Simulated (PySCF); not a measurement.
# C4H12Cu2O4 (Cu2(OMe)4): the cost of one run

Programs: PySCF 2.14.0, with routines of our own; each step states its level. All values are computed. Atoms count from 0.

## (1) The system as given

22 atoms, charge 0, multiplicity 3; geometry from: GFN2-xTB.

## (2) Open-shell or spin-flip excitations: unrestricted TDA B3LYP/def2-SVP Cu:def2-TZVP

The job: settings as JSON, then the geometry in Å.

```
{"job": {"kind": "uabs", "xc": "B3LYP", "basis": {"default": "def2-SVP", "Cu": "def2-TZVP"}, "nstates": 15, "tda": true, "pol": false}, "charge": 0, "multiplicity": 3}
Cu    -1.460540     0.347390    -0.097420
O     -3.179060     0.320100     0.073220
C     -3.893330    -0.481170     0.943790
O     -0.136180    -0.705200    -0.979310
C     -0.318870    -1.143600    -2.303610
Cu     1.389150     0.327920    -0.480510
O      3.091180     0.280220    -0.771320
C      4.003070    -0.524920    -0.116410
O      0.060630     1.362610     0.382890
C      0.229590     1.969310     1.639010
H     -4.966110    -0.321820     0.781220
H     -3.664560    -1.545440     0.788400
H     -3.653760    -0.246470     1.991490
H      0.536590    -1.761450    -2.595610
H     -0.405930    -0.304860    -3.002720
H     -1.231820    -1.745710    -2.356630
H      4.037510    -0.298480     0.958510
H      4.999310    -0.363180    -0.545380
H      3.741460    -1.587750    -0.216780
H      1.128850     2.593220     1.617760
H     -0.637970     2.602720     1.849950
H      0.330790     1.226590     2.439480
```

With the program's defaults for keys left out, this is: unrestricted TDA B3LYP/def2-SVP Cu:def2-TZVP, vertical, gas phase, core orbitals frozen in the response.

Started as:

```console
$ OMP_NUM_THREADS=2 python excited_run.py task.json out
```

This one command runs all jobs of the session in turn.

Q: Estimate the wall time and peak memory of this job on 2 threads of Arm Neoverse N1, shared host.

About 13 min, with a peak of 1.6 GiB.
